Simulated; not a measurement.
C2H8FNSi, SMILES C[SiH](N)CF, a comparison of dispersion corrections

Computed with the DFT code, driven from Python.

The script reads `c2h8fnsi.xyz`:
```text
13

C    -1.60550   -0.54120    0.23610
Si    0.17200   -0.27040    0.41620
N     0.96980   -1.44980   -0.51580
C     0.76820    1.46840   -0.03660
F     0.54860    1.62230   -1.39560
H    -2.20490    0.22740    0.84990
H    -1.93250   -1.50410    0.51870
H    -1.92700   -0.31950   -0.81930
H     0.56030   -0.52000    1.86380
H     0.87790   -1.25090   -1.47010
H     1.99380   -1.38520   -0.31280
H     1.76400    1.64850    0.22570
H     0.03580    2.23970    0.45460
```

At the Python prompt:
```pycon
>>> import warnings
>>> import dft as az
>>> warnings.simplefilter("ignore", az.DeckWarning)
>>> molecule = az.Crystal.molecule_from_extxyz("c2h8fnsi.xyz")
>>> model = molecule.calculation().basis(gaussian="def2-SVP")
>>> for name in ["revpbe", "pbe0"]:
...     for correction in ("d3bj", "d4"):
...         summary = model.functional(name, dispersion=correction).run().report
...         print(f"{name:8s} {correction:5s} total {summary['free_energy_ev']:.5f} eV, of which dispersion {1000 * summary['dispersion']['energy']['ev']:.2f} meV")
...
revpbe   d3bj  total -14278.66538 eV, of which dispersion -658.16 meV
revpbe   d4    total -14278.79439 eV, of which dispersion -787.16 meV
pbe0     d3bj  total -14271.81740 eV, of which dispersion -230.44 meV
pbe0     d4    total -14271.80100 eV, of which dispersion -214.04 meV
```

What to keep in mind:
- Total energies depend on the basis set; only differences at equal settings carry meaning.
- The geometry is a force-field or estimated start, not a minimum of this method, and the basis set is short of its limit. D4 holds the three-body term, and d3bj doesn't.
- Wall time of the script: 15 s on 1 thread of Arm Neoverse V1, with other jobs on the host, peak memory 0.27 GiB.
